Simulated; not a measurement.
# Ba2As3: a trial structure relaxed

Where does Ba2As3 go from the start given, tetradymite type (R-3m, No. 166)?

Computed with an electronic-structure code (DFT PBE, scalar-relativistic, plane waves, PAW, unless a step's input says otherwise).

### 1 The structure to begin with

It takes space group R-3m (No. 166, trigonal). The conventional cell has a = 4.113 Å, b = 4.113 Å, c = 28.600 Å, α = 90.00°, β = 90.00°, γ = 120.00°. Around Ba (site symmetry 3m) lie 6 As at 2.88 to 3.05 Å. Around As (site symmetry -3m) lie 6 Ba at 3.05 Å. Around As (site symmetry 3m) lie 3 Ba at 2.88 Å.

As a file:

```cif
data_structure
_symmetry_space_group_name_H-M 'R-3m:H'
_symmetry_Int_Tables_number 166
_cell_length_a 4.1132
_cell_length_b 4.1132
_cell_length_c 28.6000
_cell_angle_alpha 90.000
_cell_angle_beta 90.000
_cell_angle_gamma 120.000
_cell_volume 419.03
loop_
_atom_site_label
_atom_site_type_symbol
_atom_site_symmetry_multiplicity
_atom_site_Wyckoff_symbol
_atom_site_fract_x
_atom_site_fract_y
_atom_site_fract_z
_atom_site_occupancy
Ba1 Ba 6 c 0.33333 0.66667 0.06667 1
As1 As 3 a 0.00000 0.00000 0.00000 1
As2 As 6 c 0.00000 0.00000 0.20950 1
```

### 2 Probe: one point at the start

File input.yaml:

```yaml
crystal:
  lattice:
    - [2.056585997, 1.1873704789, 9.5333193107]
    - [-2.056585997, 1.1873704789, 9.5333193107]
    - [0.0, -2.3747409579, 9.5333193107]
  atoms:
    - { symbol: Ba, position: [0.4, 0.4, 0.4] }
    - { symbol: Ba, position: [0.6, 0.6, 0.6] }
    - { symbol: As, position: [0.0, 0.0, 0.0] }
    - { symbol: As, position: [0.2095, 0.2095, 0.2095] }
    - { symbol: As, position: [0.7905, 0.7905, 0.7905] }
basis:
  ecutwfc: 420
kpoints:
  mp_grid: { grid: [6, 6, 6] }
hamiltonian:
  xc: pbe
scf:
  occupations: { method: gaussian, width: 0.1 }
  lower_state_search: "off"
output:
  forces: true
  stress: true
  eigenvalues: true
```

Launch:

```sh
$ dft run input.yaml --threads 1 --pin off --max-ram 2560MiB --backend cpu --events-out ev --progress --plain --runs-dir out
```

The program printed, cut to the lines that bear on the results:

```text
Warning: RAYON_NUM_THREADS=1 ignored (pool sized by the plan → 1); use --threads N
[...]
Pseudopotentials: kind: paw
Pseudopotential: Ba, paw, valence charge 10, recommended cutoff 420 eV (normal), Ba.paw
Pseudopotential: As, paw, valence charge 15, recommended cutoff 420 eV (normal), As.paw
Functional definition: PBE
[...]
Crystal: 5 atoms, lattice volume = 139.678 Å³
Basis set: ecut = 420 eV, 2701 PW (Γ), FFT grids on a1−a3, a2−a3, a3, exchange–correlation on 60×60×144 points (8 copies of the dense FFT grid, shifted against one another)
Bands: 39, of which v1, the nominal top of the filled ones, is band 33 counted from 1 (32 counted from 0)
Symmetry: 12 space group operations
[...]
SCF converged after 9 iterations
Free energy (F): -26466.216195 eV
[...]
E sigma→0 (E₀):  -26466.202781 eV
Entropy (-TS):   -0.026828 eV (-5.366 meV/atom)
Fermi energy:    9.437672 eV
[...]
--- Forces (eV/Å), atoms counted from 1 ---
  atom   1  Ba     0.00000000     0.00000000    -0.38386855
  atom   2  Ba     0.00000000    -0.00000000     0.38386855
  atom   3  As     0.00000000     0.00000000     0.00000000
  atom   4  As     0.00000000     0.00000000    -3.40269643
  atom   5  As     0.00000000    -0.00000000     3.40269643
[...]
--- Stress (GPa, compression-positive) ---
       15.382761       0.000000       0.000000
        0.000000      15.382761       0.000000
        0.000000       0.000000       5.060704
  P = ⅓ Tr σ = 11.9421 GPa (119.421 kbar)
--- Band table (eV; the first three rows and the last of 32) ---
[...]
```

Run time: 12 s. Hardware: 1 thread of Arm Neoverse V1, shared host; peak memory 0.45 GiB.

The probe gives pressure 11.9 GPa, largest force 3.40 eV/Å, gap on this mesh none (metal). Stress or forces are large, so a loose relaxation on a coarse mesh comes first.

(Continued in part 2 of 3.)
